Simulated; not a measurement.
**HF/STO-3G run of Ge2SiH8 (SMILES [GeH3][SiH2][GeH3])**

What is the vertical ionisation energy of Ge2SiH8 at HF/STO-3G? 

The calculation is run with an electronic-structure code.

39 further runs of the same task are left out: 39 set aside as unsound or not needed. Runs told in other sessions of the task aren't counted.

**1. The molecule**

Ge2SiH8: 11 atoms, total charge 0, spin state singlet. As SMILES, `[GeH3][SiH2][GeH3]`. Geometry: relaxed at PBE0-D4/def2-TZVP.

Bond lengths: Ge1–Si2 2.379 Å, Si2–Ge3 2.379 Å, Ge1–H4 1.538 Å, Ge1–H5 1.538 Å, Ge1–H6 1.538 Å, Si2–H7 1.489 Å, Si2–H8 1.489 Å, Ge3–H9 1.538 Å, Ge3–H10 1.538 Å, Ge3–H11 1.538 Å. Some angles: Ge1–Si2–Ge3 110.5°, Ge1–Si2–H7 109.5°, Ge1–Si2–H8 109.5°, Ge3–Si2–H7 109.5°, Ge3–Si2–H8 109.5°, Si2–Ge1–H4 111.3°, Si2–Ge1–H5 110.1°, Si2–Ge1–H6 110.1°, Si2–Ge3–H9 110.1°, Si2–Ge3–H10 110.1°.

**2. A single-point energy at HF/STO-3G**

Contents of job.yaml:

```yaml
crystal:
  periodic: [false, false, false]
  atoms:
    - symbol: Ge
      position_ang: [-1.314800, 1.329100, -0.648100]
    - symbol: Si
      position_ang: [-0.420300, -0.850100, -0.318100]
    - symbol: Ge
      position_ang: [1.631200, -0.735900, 0.880400]
    - symbol: H
      position_ang: [-2.643400, 1.277800, -1.421300]
    - symbol: H
      position_ang: [-0.321200, 2.193400, -1.442700]
    - symbol: H
      position_ang: [-1.566300, 2.008100, 0.708900]
    - symbol: H
      position_ang: [-0.189900, -1.498600, -1.638400]
    - symbol: H
      position_ang: [-1.395700, -1.678400, 0.443000]
    - symbol: H
      position_ang: [1.405900, -0.077200, 2.251900]
    - symbol: H
      position_ang: [2.652000, 0.110600, 0.101200]
    - symbol: H
      position_ang: [2.227800, -2.135700, 1.103800]
basis:
  gaussian:
    orbitals: STO-3G
magnetization:
  spin_polarized: false
  initial_magnetization: 0
hamiltonian:
  xc: hf
accuracy: high
output: {orbitals: {seedname: orbitals}}
```

On the command line:

```sh
$ dft run job.yaml --threads 1 --pin off --max-ram 3480MiB --events-out events.jsonl --progress --plain --runs-dir runs
```

Log:

```text
Warning: RAYON_NUM_THREADS=1 ignored (pool sized by the plan → 1); use --threads N
Functional definition: HF
  name "HF"
  exchange = exact_x
  correlation = 0
873 factors; integrals over basis functions are off by at most 4.9e-9 eV
mean field evaluation 1: about -119561.2747 eV, gradient 1.1e1 eV
mean field evaluation 2: about -119561.2827 eV, gradient 1.1e1 eV
mean field evaluation 4: about -119561.9061 eV, gradient 6.7e-1 eV
mean field evaluation 8: about -119561.9088 eV, gradient 2.9e-7 eV
mean field -119561.90881651 eV, -4393.8191070340 hartree, gradient 1.7e-8 eV, S^2 0.000000; 0 other end points of the search recorded, 0 dependent functions left out
reference -119561.90881651 eV, -4393.8191070340 hartree; 43, 43 occupied and 10, 10 virtual orbitals, 873 factors
Total energy: -119561.90881651 eV, -4393.8191070340 hartree
```

Wall time 0.9 s (1 thread of Arm Neoverse V1, shared host); peak memory 0.11 GiB.

**3. The doublet cation at the same level**

Contents of molecule.yaml:

```yaml
crystal:
  periodic: [false, false, false]
  atoms:
    - {symbol: Ge, position_ang: [-1.314800, 1.329100, -0.648100]}
    - {symbol: Si, position_ang: [-0.420300, -0.850100, -0.318100]}
    - {symbol: Ge, position_ang: [1.631200, -0.735900, 0.880400]}
    - {symbol: H, position_ang: [-2.643400, 1.277800, -1.421300]}
    - {symbol: H, position_ang: [-0.321200, 2.193400, -1.442700]}
    - {symbol: H, position_ang: [-1.566300, 2.008100, 0.708900]}
    - {symbol: H, position_ang: [-0.189900, -1.498600, -1.638400]}
    - {symbol: H, position_ang: [-1.395700, -1.678400, 0.443000]}
    - {symbol: H, position_ang: [1.405900, -0.077200, 2.251900]}
    - {symbol: H, position_ang: [2.652000, 0.110600, 0.101200]}
    - {symbol: H, position_ang: [2.227800, -2.135700, 1.103800]}
basis:
  gaussian:
    orbitals: STO-3G
total_charge: 1
magnetization:
  spin_polarized: true
  initial_magnetization: 1
hamiltonian:
  xc: hf
accuracy: high
output: {orbitals: {seedname: orbitals}}
```

On the command line:

```sh
$ dft run molecule.yaml --threads 1 --pin off --max-ram 3480MiB --events-out events.jsonl --progress --plain --runs-dir runs
```

Log:

```text
Warning: RAYON_NUM_THREADS=1 ignored (pool sized by the plan → 1); use --threads N
Functional definition: HF
  name "HF"
  exchange = exact_x
  correlation = 0
872 factors; integrals over basis functions are off by at most 4.9e-9 eV
mean field evaluation 1: about -119553.4618 eV, gradient 9.1e0 eV
mean field evaluation 2: about -119553.4662 eV, gradient 9.1e0 eV
mean field evaluation 4: about -119554.3868 eV, gradient 7.8e-1 eV
mean field evaluation 8: about -119554.3986 eV, gradient 7.4e-3 eV
mean field evaluation 16: about -119554.0780 eV, gradient 1.1e0 eV
mean field evaluation 32: about -119553.9633 eV, gradient 1.5e0 eV
mean field -119554.39856101 eV, -4393.5431102351 hartree, gradient 4.2e-8 eV, S^2 0.763515; 0 other end points of the search recorded, 0 dependent functions left out
reference -119554.39856101 eV, -4393.5431102351 hartree; 43, 42 occupied and 10, 11 virtual orbitals, 872 factors
Total energy: -119554.39856101 eV, -4393.5431102351 hartree
```

Run time: 2 s. Hardware: 1 thread of Arm Neoverse V1, shared host; peak memory 0.16 GiB.

**4. Outcome**

At HF/STO-3G:

| quantity | value |
| --- | --- |
| singlet Ge2SiH8: total energy | -4393.81911 Eh |
| singlet Ge2SiH8: HOMO energy | -8.15 eV |
| singlet Ge2SiH8: LUMO energy | 9.98 eV |
| singlet Ge2SiH8: HOMO–LUMO gap | 18.13 eV |
| doublet cation: total energy | -4393.54311 Eh |
| doublet cation: HOMO energy (highest over α and β) | -14.89 eV |
| doublet cation: LUMO energy (lowest over α and β) | -6.85 eV |
| doublet cation: ⟨S²⟩ | 0.764 |
| vertical ionisation energy (to the doublet cation) | 7.510 eV |

In words: The vertical ionisation energy comes to 7.51 eV (173 kcal/mol). −ε(HOMO) before ionisation, 8.15 eV, is 0.64 eV above this ionisation energy. In a minimal basis such a difference can be off by several eV, whatever the method.
